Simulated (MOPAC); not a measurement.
# C2H6BFO (SMILES CCOBF): MNDO, part 2 of 2

MOPAC 23.2.5.

## Step 3: The doublet cation: a structure relaxation at MNDO

Input file run.mop:

```
GNORM=0.05 CYCLES=300 DISP CHARGE=1 MNDO AUX(PRECISION=6) THREADS=1


C     -0.340079 1    -0.572830 1     1.516530 1
C     -0.405631 1     0.292604 1     0.242489 1
O      0.682103 1    -0.005880 1    -0.593508 1
B      0.916149 1     0.587376 1    -1.799124 1
F      1.997380 1     0.143238 1    -2.400211 1
H     -1.205404 1    -0.324883 1     2.164920 1
H      0.584775 1    -0.385147 1     2.097076 1
H     -0.388068 1    -1.655163 1     1.284440 1
H     -0.401560 1     1.377671 1     0.528719 1
H     -1.377311 1     0.104020 1    -0.286267 1
H      0.245191 1     1.420171 1    -2.295279 1
```

Command:

```console
$ mopac run.mop
```

run.out:

```text
MOPAC v23.2.5
MNDO CALCULATION RESULTS

 *  MNDO       - The MNDO Hamiltonian to be used
 *
 *
 *
 *                 CHARGE ON SYSTEM = +1
 *
 *
 *
 *  THREADS=1  - MULTI-THREADING NOT USED
 *  CYCLES=    - DO A MAXIMUM OF 300 STEPS
 *  GNORM      - EXIT WHEN GRADIENT NORM DROPS BELOW 0.050
 *  AUX        - OUTPUT AUXILIARY INFORMATION
 *  DISP       - PRINT DISPERSION AND HYDROGEN BOND ENERGIES
GNORM=0.05 CYCLES=300 DISP CHARGE=1 MNDO AUX(PRECISION=6) THREADS=1

   ATOM   CHEMICAL          X               Y               Z
  NUMBER   SYMBOL      (ANGSTROMS)     (ANGSTROMS)     (ANGSTROMS)

     1       C         -0.34007900  *  -0.57283000  *   1.51653000  *
     2       C         -0.40563100  *   0.29260400  *   0.24248900  *
     3       O          0.68210300  *  -0.00588000  *  -0.59350800  *
     4       B          0.91614900  *   0.58737600  *  -1.79912400  *
     5       F          1.99738000  *   0.14323800  *  -2.40021100  *
     6       H         -1.20540400  *  -0.32488300  *   2.16492000  *
     7       H          0.58477500  *  -0.38514700  *   2.09707600  *
     8       H         -0.38806800  *  -1.65516300  *   1.28444000  *
     9       H         -0.40156000  *   1.37767100  *   0.52871900  *
    10       H         -1.37731100  *   0.10402000  *  -0.28626700  *
    11       H          0.24519100  *   1.42017100  *  -2.29527900  *

          CARTESIAN COORDINATES

    NO.       ATOM           X           Y           Z

     1         C         -0.3401     -0.5728      1.5165
     2         C         -0.4056      0.2926      0.2425
     3         O          0.6821     -0.0059     -0.5935
     4         B          0.9161      0.5874     -1.7991
     5         F          1.9974      0.1432     -2.4002
     6         H         -1.2054     -0.3249      2.1649
     7         H          0.5848     -0.3851      2.0971
     8         H         -0.3881     -1.6552      1.2844
     9         H         -0.4016      1.3777      0.5287
    10         H         -1.3773      0.1040     -0.2863
    11         H          0.2452      1.4202     -2.2953

           Empirical Formula: C2 H6 O B F  =    11 atoms

      MOLECULAR POINT GROUP   :   Cs

          UHF CALCULATION, NO. OF ALPHA ELECTRONS =   15
                           NO. OF BETA  ELECTRONS =   14

          Geometry optimization using EF

          DIAGONAL MATRIX USED AS START HESSIAN

 CYCLE:     1 TIME:   0.012 TIME LEFT:  2.00D  GRAD.:   212.321 HEAT:  100.5421
 CYCLE:     2 TIME:   0.016 TIME LEFT:  2.00D  GRAD.:    76.368 HEAT:  92.94209
 CYCLE:     3 TIME:   0.008 TIME LEFT:  2.00D  GRAD.:    42.790 HEAT:  91.63491
 CYCLE:     4 TIME:   0.004 TIME LEFT:  2.00D  GRAD.:    53.746 HEAT:  91.43838
 CYCLE:     5 TIME:   0.008 TIME LEFT:  2.00D  GRAD.:    27.941 HEAT:  90.83949
 CYCLE:     6 TIME:   0.008 TIME LEFT:  2.00D  GRAD.:    16.594 HEAT:  90.64449
 CYCLE:     7 TIME:   0.008 TIME LEFT:  2.00D  GRAD.:    23.205 HEAT:  90.61845
 CYCLE:     8 TIME:   0.004 TIME LEFT:  2.00D  GRAD.:    24.804 HEAT:  90.59456
 CYCLE:     9 TIME:   0.008 TIME LEFT:  2.00D  GRAD.:    20.099 HEAT:  90.56053
 CYCLE:    10 TIME:   0.004 TIME LEFT:  2.00D  GRAD.:     9.663 HEAT:  90.44855
 CYCLE:    11 TIME:   0.008 TIME LEFT:  2.00D  GRAD.:     7.626 HEAT:  90.42111
 CYCLE:    12 TIME:   0.004 TIME LEFT:  2.00D  GRAD.:     4.260 HEAT:  90.39307
 CYCLE:    13 TIME:   0.004 TIME LEFT:  2.00D  GRAD.:     3.432 HEAT:  90.37535
 CYCLE:    14 TIME:   0.004 TIME LEFT:  2.00D  GRAD.:     4.241 HEAT:  90.34882
 CYCLE:    15 TIME:   0.008 TIME LEFT:  2.00D  GRAD.:     4.253 HEAT:  90.29915
 CYCLE:    16 TIME:   0.008 TIME LEFT:  2.00D  GRAD.:     5.848 HEAT:  90.24334
 CYCLE:    17 TIME:   0.012 TIME LEFT:  2.00D  GRAD.:    10.697 HEAT:  90.24037
 CYCLE:    18 TIME:   0.004 TIME LEFT:  2.00D  GRAD.:     7.597 HEAT:  90.19751
 CYCLE:    19 TIME:   0.004 TIME LEFT:  2.00D  GRAD.:     5.985 HEAT:  90.11522
 CYCLE:    20 TIME:   0.008 TIME LEFT:  2.00D  GRAD.:     6.840 HEAT:  90.03798
 CYCLE:    21 TIME:   0.004 TIME LEFT:  2.00D  GRAD.:     7.953 HEAT:  89.85417
 CYCLE:    22 TIME:   0.008 TIME LEFT:  2.00D  GRAD.:     8.222 HEAT:  89.66805
 CYCLE:    23 TIME:   0.008 TIME LEFT:  2.00D  GRAD.:    18.873 HEAT:  89.32718
 CYCLE:    24 TIME:   0.008 TIME LEFT:  2.00D  GRAD.:    10.263 HEAT:  88.90807
 CYCLE:    25 TIME:   0.008 TIME LEFT:  2.00D  GRAD.:    14.583 HEAT:  88.47817
 CYCLE:    26 TIME:   0.008 TIME LEFT:  2.00D  GRAD.:    46.550 HEAT:  87.98238
 CYCLE:    27 TIME:   0.008 TIME LEFT:  2.00D  GRAD.:    29.409 HEAT:  87.61955
 CYCLE:    28 TIME:   0.012 TIME LEFT:  2.00D  GRAD.:    24.240 HEAT:  87.32584
 CYCLE:    29 TIME:   0.004 TIME LEFT:  2.00D  GRAD.:    15.057 HEAT:  86.97777
 CYCLE:    30 TIME:   0.008 TIME LEFT:  2.00D  GRAD.:    28.440 HEAT:  86.86496
 CYCLE:    31 TIME:   0.008 TIME LEFT:  2.00D  GRAD.:    10.814 HEAT:  86.60362
 CYCLE:    32 TIME:   0.004 TIME LEFT:  2.00D  GRAD.:    14.890 HEAT:  86.35367
 CYCLE:    33 TIME:   0.008 TIME LEFT:  2.00D  GRAD.:    15.175 HEAT:  86.04260
 CYCLE:    34 TIME:   0.008 TIME LEFT:  2.00D  GRAD.:    25.367 HEAT:  85.95408
 CYCLE:    35 TIME:   0.008 TIME LEFT:  2.00D  GRAD.:    28.334 HEAT:  85.79043
 CYCLE:    36 TIME:   0.004 TIME LEFT:  2.00D  GRAD.:    20.080 HEAT:  85.59716
 CYCLE:    37 TIME:   0.008 TIME LEFT:  2.00D  GRAD.:     9.818 HEAT:  85.32382
 CYCLE:    38 TIME:   0.004 TIME LEFT:  2.00D  GRAD.:    10.911 HEAT:  85.30530
 CYCLE:    39 TIME:   0.004 TIME LEFT:  2.00D  GRAD.:     6.607 HEAT:  85.14814
 CYCLE:    40 TIME:   0.008 TIME LEFT:  2.00D  GRAD.:     8.221 HEAT:  85.05211
 CYCLE:    41 TIME:   0.004 TIME LEFT:  2.00D  GRAD.:     7.166 HEAT:  84.93492
 CYCLE:    42 TIME:   0.004 TIME LEFT:  2.00D  GRAD.:     7.468 HEAT:  84.76059
 CYCLE:    43 TIME:   0.008 TIME LEFT:  2.00D  GRAD.:     7.606 HEAT:  84.64928
 CYCLE:    44 TIME:   0.008 TIME LEFT:  2.00D  GRAD.:     9.078 HEAT:  84.47763
 CYCLE:    45 TIME:   0.004 TIME LEFT:  2.00D  GRAD.:    15.081 HEAT:  84.35237
 CYCLE:    46 TIME:   0.004 TIME LEFT:  2.00D  GRAD.:    10.340 HEAT:  84.26853
 CYCLE:    47 TIME:   0.008 TIME LEFT:  2.00D  GRAD.:     6.187 HEAT:  84.18638
 CYCLE:    48 TIME:   0.004 TIME LEFT:  2.00D  GRAD.:     4.987 HEAT:  84.14030
 CYCLE:    49 TIME:   0.004 TIME LEFT:  2.00D  GRAD.:     3.267 HEAT:  84.12048
 CYCLE:    50 TIME:   0.008 TIME LEFT:  2.00D  GRAD.:     2.753 HEAT:  84.11207
 CYCLE:    51 TIME:   0.004 TIME LEFT:  2.00D  GRAD.:     1.513 HEAT:  84.10823
 CYCLE:    52 TIME:   0.004 TIME LEFT:  2.00D  GRAD.:     1.048 HEAT:  84.10612
 CYCLE:    53 TIME:   0.004 TIME LEFT:  2.00D  GRAD.:     1.185 HEAT:  84.10320
 CYCLE:    54 TIME:   0.008 TIME LEFT:  2.00D  GRAD.:     1.872 HEAT:  84.09623
 CYCLE:    55 TIME:   0.008 TIME LEFT:  2.00D  GRAD.:     2.633 HEAT:  84.08895
 CYCLE:    56 TIME:   0.004 TIME LEFT:  2.00D  GRAD.:     3.140 HEAT:  84.07323
 CYCLE:    57 TIME:   0.004 TIME LEFT:  2.00D  GRAD.:     2.834 HEAT:  84.05834
 CYCLE:    58 TIME:   0.008 TIME LEFT:  2.00D  GRAD.:     6.902 HEAT:  84.02362
 CYCLE:    59 TIME:   0.004 TIME LEFT:  2.00D  GRAD.:     6.549 HEAT:  83.99691
 CYCLE:    60 TIME:   0.008 TIME LEFT:  2.00D  GRAD.:     3.449 HEAT:  83.97990
 CYCLE:    61 TIME:   0.020 TIME LEFT:  2.00D  GRAD.:     4.218 HEAT:  83.97035
 CYCLE:    62 TIME:   0.004 TIME LEFT:  2.00D  GRAD.:     2.580 HEAT:  83.95910
 CYCLE:    63 TIME:   0.008 TIME LEFT:  2.00D  GRAD.:     1.125 HEAT:  83.95377
 CYCLE:    64 TIME:   0.004 TIME LEFT:  2.00D  GRAD.:     1.226 HEAT:  83.95158
 CYCLE:    65 TIME:   0.008 TIME LEFT:  2.00D  GRAD.:     2.623 HEAT:  83.95197
 CYCLE:    66 TIME:   0.004 TIME LEFT:  2.00D  GRAD.:     1.113 HEAT:  83.94995
 CYCLE:    67 TIME:   0.008 TIME LEFT:  2.00D  GRAD.:     0.506 HEAT:  83.94961
 CYCLE:    68 TIME:   0.004 TIME LEFT:  2.00D  GRAD.:     0.271 HEAT:  83.94948
 CYCLE:    69 TIME:   0.004 TIME LEFT:  2.00D  GRAD.:     0.924 HEAT:  83.94969
 CYCLE:    70 TIME:   0.004 TIME LEFT:  2.00D  GRAD.:     0.346 HEAT:  83.94929
 CYCLE:    71 TIME:   0.008 TIME LEFT:  2.00D  GRAD.:     0.233 HEAT:  83.94926
 CYCLE:    72 TIME:   0.004 TIME LEFT:  2.00D  GRAD.:     0.192 HEAT:  83.94925
 CYCLE:    73 TIME:   0.004 TIME LEFT:  2.00D  GRAD.:     0.124 HEAT:  83.94923
 CYCLE:    74 TIME:   0.004 TIME LEFT:  2.00D  GRAD.:     0.117 HEAT:  83.94926
 CYCLE:    75 TIME:   0.004 TIME LEFT:  2.00D  GRAD.:     0.107 HEAT:  83.94937
 CYCLE:    76 TIME:   0.008 TIME LEFT:  2.00D  GRAD.:     0.096 HEAT:  83.94931
 CYCLE:    77 TIME:   0.004 TIME LEFT:  2.00D  GRAD.:     0.254 HEAT:  83.94937
 CYCLE:    78 TIME:   0.004 TIME LEFT:  2.00D  GRAD.:     0.081 HEAT:  83.94921
 CYCLE:    79 TIME:   0.008 TIME LEFT:  2.00D  GRAD.:     0.066 HEAT:  83.94921
 CYCLE:    80 TIME:   0.004 TIME LEFT:  2.00D  GRAD.:     0.078 HEAT:  83.94922
 CYCLE:    81 TIME:   0.004 TIME LEFT:  2.00D  GRAD.:     0.109 HEAT:  83.94919
 CYCLE:    82 TIME:   0.004 TIME LEFT:  2.00D  GRAD.:     0.138 HEAT:  83.94910
 CYCLE:    83 TIME:   0.004 TIME LEFT:  2.00D  GRAD.:     0.677 HEAT:  83.95053
 CYCLE:    84 TIME:   0.008 TIME LEFT:  2.00D  GRAD.:     0.188 HEAT:  83.94891
 CYCLE:    85 TIME:   0.004 TIME LEFT:  2.00D  GRAD.:     0.150 HEAT:  83.94887
 CYCLE:    86 TIME:   0.008 TIME LEFT:  2.00D  GRAD.:     0.116 HEAT:  83.94881
 CYCLE:    87 TIME:   0.004 TIME LEFT:  2.00D  GRAD.:     0.086 HEAT:  83.94876
 CYCLE:    88 TIME:   0.004 TIME LEFT:  2.00D  GRAD.:     0.100 HEAT:  83.94882
 CYCLE:    89 TIME:   0.004 TIME LEFT:  2.00D  GRAD.:     0.034 HEAT:  83.94878

     GRADIENT =  0.03391 IS LESS THAN CUTOFF =  0.05000

 -------------------------------------------------------------------------------
 GNORM=0.05 CYCLES=300 DISP CHARGE=1 MNDO AUX(PRECISION=6) THREADS=1

     GEOMETRY OPTIMISED USING EIGENVECTOR FOLLOWING (EF).
     SCF FIELD WAS ACHIEVED

                              MNDO CALCULATION

          FINAL HEAT OF FORMATION =         83.94878 KCAL/MOL =     351.24169 KJ/MOL

          TOTAL ENERGY            =     -27795.57574 KCAL/MOL = ELECTRONIC ENERGY + CORE-CORE REPULSION
          ENERGY OF ATOMS         =      27879.52452 KCAL/MOL
                              SUM =         83.94878 KCAL/MOL
          DISPERSION ENERGY       =          0.00000 KCAL/MOL
                              SUM =         83.94878 KCAL/MOL = FINAL HEAT OF FORMATION

          TOTAL ENERGY            =      -1205.33024 EV
          ELECTRONIC ENERGY       =      -3427.85481 EV
          CORE-CORE REPULSION     =       2222.52457 EV
          COSMO AREA              =        118.06 SQUARE ANGSTROMS
          COSMO VOLUME            =        101.67 CUBIC ANGSTROMS

          GRADIENT NORM           =          0.03391          =       0.01022 PER ATOM
          IONIZATION POTENTIAL    =         18.327387 EV
          ALPHA SOMO LUMO (EV)    =        -18.327 -5.049
          BETA  SOMO LUMO (EV)    =        -18.362 -9.385
          NO. OF ALPHA ELECTRONS  =         15
          NO. OF BETA  ELECTRONS  =         14
          MOLECULAR WEIGHT        =         75.8772         POINT GROUP:  C1

          MOLECULAR DIMENSIONS (Angstroms)

            Atom       Atom       Distance
            H    11    H     6     5.42891
            H     9    F     5     3.37798
            H    10    H     7     2.74115

          SCF CALCULATIONS        =        103

          WALL-CLOCK TIME         =      0.563 SECONDS
          COMPUTATION TIME        =      0.470 SECONDS

   ATOM   CHEMICAL          X               Y               Z
  NUMBER   SYMBOL      (ANGSTROMS)     (ANGSTROMS)     (ANGSTROMS)

     1       C         -0.15708804  *  -0.70452159  *   1.38734348  *
     2       C         -0.49938930  *   0.35034057  *   0.23304005  *
     3       O          0.61217644  *   0.66787406  *  -0.48022750  *
     4       B          1.02886986  *   0.66959405  *  -1.86388186  *
     5       F          1.70994783  *  -0.36929898  *  -2.19260839  *
     6       H         -1.08747848  *  -0.82664132  *   1.97389613  *
     7       H          0.65714431  *  -0.33073626  *   2.03379224  *
     8       H          0.12737007  *  -1.66145772  *   0.91039921  *
     9       H         -0.81265593  *   1.28025203  *   0.81017776  *
    10       H         -1.34045846  *  -0.02990742  *  -0.39801990  *
    11       H          0.76302665  *   1.63204584  *  -2.49863892  *

                             CARTESIAN COORDINATES

   1    C       -0.157088045    -0.704521589     1.387343479
   2    C       -0.499389302     0.350340571     0.233040046
   3    O        0.612176442     0.667874056    -0.480227501
   4    B        1.028869857     0.669594055    -1.863881858
   5    F        1.709947829    -0.369298984    -2.192608389
   6    H       -1.087478485    -0.826641317     1.973896135
   7    H        0.657144307    -0.330736257     2.033792244
   8    H        0.127370072    -1.661457723     0.910399214
   9    H       -0.812655931     1.280252029     0.810177765
  10    H       -1.340458463    -0.029907417    -0.398019904
  11    H        0.763026647     1.632045843    -2.498638923

           Empirical Formula: C2 H6 O B F  =    11 atoms

      MOLECULAR POINT GROUP   :   C1

          ALPHA EIGENVALUES
 -53.51471 -51.13376 -39.20058 -31.56367 -27.24744 -24.65920 -24.46986 -23.63567
 -22.35511 -21.99855 -20.41084 -19.91925 -19.21335 -18.55680 -18.32739  -5.04874
  -4.37677  -2.90887  -2.50220  -2.23043  -1.67957  -1.09414  -0.99438   0.22641
   0.50089   1.92868

           BETA EIGENVALUES
 -53.30378 -49.47213 -38.53805 -31.21668 -26.82128 -24.53166 -23.56432 -23.10929
 -22.03684 -20.98376 -19.71666 -19.43741 -18.99513 -18.36170  -9.38507  -4.72479
  -4.35056  -2.55608  -2.38294  -1.94112  -1.57793  -1.01111  -0.91975   0.31100
   0.72541   2.07390

              NET ATOMIC CHARGES AND DIPOLE CONTRIBUTIONS

  ATOM NO.   TYPE          CHARGE      No. of ELECS.   s-Pop       p-Pop
    1          C           0.077867        3.9221     1.24681     2.67533
    2          C           0.101195        3.8988     1.26044     2.63837
    3          O          -0.031324        6.0313     1.76161     4.26972
    4          B           0.355496        2.6445     1.13711     1.50739
    5          F          -0.083848        7.0838     1.81629     5.26756
    6          H           0.069916        0.9301     0.93008
    7          H           0.062144        0.9379     0.93786
    8          H           0.057378        0.9426     0.94262
    9          H           0.157309        0.8427     0.84269
   10          H           0.080408        0.9196     0.91959
   11          H           0.153461        0.8465     0.84654
 DIPOLE           X         Y         Z       TOTAL
 POINT-CHG.    -2.802     1.998     1.528     3.765
 HYBRID        -0.126    -0.172    -0.022     0.214
 SUM           -2.928     1.826     1.507     3.765

          ATOMIC ORBITAL ELECTRON POPULATIONS

     Atom    s        px        py        pz
    1  C   1.24681   0.98241   0.84564   0.84728
    2  C   1.26044   0.77426   0.95091   0.91319
    3  O   1.76161   1.43117   1.39363   1.44492
    4  B   1.13711   0.37299   0.61464   0.51976
    5  F   1.81629   1.72582   1.66066   1.88108
    6  H   0.93008
    7  H   0.93786
    8  H   0.94262
    9  H   0.84269
   10  H   0.91959
   11  H   0.84654

                    (SZ)    =    0.500000
                    (S**2)  =    0.757696

          ATOMIC ORBITAL SPIN POPULATIONS

    Atom   Total    s     px     py     pz
         Atomic
    1  C  0.1798  0.010  0.011  0.085  0.074
    2  C  0.0044 -0.008 -0.005  0.038 -0.021
    3  O  0.7077  0.019  0.119  0.518  0.051
    4  B -0.0255 -0.001 -0.006 -0.008 -0.011
    5  F  0.0114  0.000  0.003  0.012 -0.004
    6  H -0.0020 -0.002
    7  H -0.0066 -0.007
    8  H  0.0038  0.004
    9  H  0.1020  0.102
   10  H  0.0004  0.000
   11  H  0.0248  0.025

 *                    *
 * JOB ENDED NORMALLY *
 *                    *

 TOTAL JOB TIME:             0.57 SECONDS

 == MOPAC DONE ==
```

Run time: 0.62 s. Hardware: 1 thread of Intel Xeon Platinum 8259CL at 2.50GHz (Skylake/Cascade Lake), shared host.

Step by step:

```
step  energy from the first frame kept (eV)  largest force (eV/Å)
   0                                 0.0000                6.3465
   4                                -0.4207                0.6022
   8                                -0.4328                0.4953
  12                                -0.4409                0.0621
  16                                -0.4467                0.2511
  20                                -0.4635                0.2110
  24                                -0.5231                0.4183
  28                                -0.5882                0.3885
  32                                -0.6288                0.4372
  36                                -0.6599                0.2555
  40                                -0.6768                0.1831
  44                                -0.7021                0.4178
  48                                -0.7121                0.0693
  52                                -0.7129                0.0228
  56                                -0.7148                0.0635
  60                                -0.7186                0.1058
  64                                -0.7194                0.0652
  68                                -0.7195                0.0207
  72                                -0.7195                0.0026
  76                                -0.7195                0.0060
  80                                -0.7195                0.0020
  84                                -0.7196                0.0032
  88                                -0.7196                0.0007
```

After the run. Bond lengths: C1–C2 1.601 Å, C2–O3 1.358 Å, O3–B4 1.445 Å, B4–F5 1.285 Å, C1–H6 1.107 Å, C1–H7 1.105 Å, C1–H8 1.106 Å, C2–H9 1.138 Å, C2–H10 1.118 Å, B4–H11 1.183 Å. Some angles: C1–C2–O3 111.0°, C2–O3–B4 137.6°, O3–B4–F5 113.4°, C1–C2–H9 103.4°, C1–C2–H10 110.1°, O3–C2–H9 107.5°, O3–C2–H10 113.5°, C2–C1–H6 106.0°, C2–C1–H7 110.9°, C2–C1–H8 108.3°.

## Step 4: What came out

What follows sums up all 2 parts.

At MNDO:

```
                                                               quantity            value
                                   run 1, MNDO: total energy at the end     -44.69321 Eh
                                             run 1, MNDO: dipole moment           2.62 D
                                               run 1, MNDO: HOMO energy        -12.14 eV
                                               run 1, MNDO: LUMO energy          1.87 eV
                                             run 1, MNDO: HOMO–LUMO gap         14.02 eV
                                         run 1, MNDO: heat of formation  -165.9 kcal/mol
                                doublet cation: total energy at the end     -44.29507 Eh
                             doublet cation: HOMO energy (over α and β)        -18.33 eV
                             doublet cation: LUMO energy (over α and β)         -9.38 eV
                                      doublet cation: heat of formation    83.9 kcal/mol
                                                   doublet cation: ⟨S²⟩            0.758
adiabatic ionisation energy (to the doublet cation, no zero-point term)        10.834 eV
```

The adiabatic ionisation energy (to the doublet cation, no zero-point term) is 10.83 eV (1045 kJ/mol). The optimisation (run 1, MNDO) took 84 steps and changed the energy by -0.223 eV. Mulliken charges (run 1, MNDO) run from -0.40 on O3 to +0.37 on B4. The optimisation (doublet cation) took 88 steps and changed the energy by -0.720 eV.
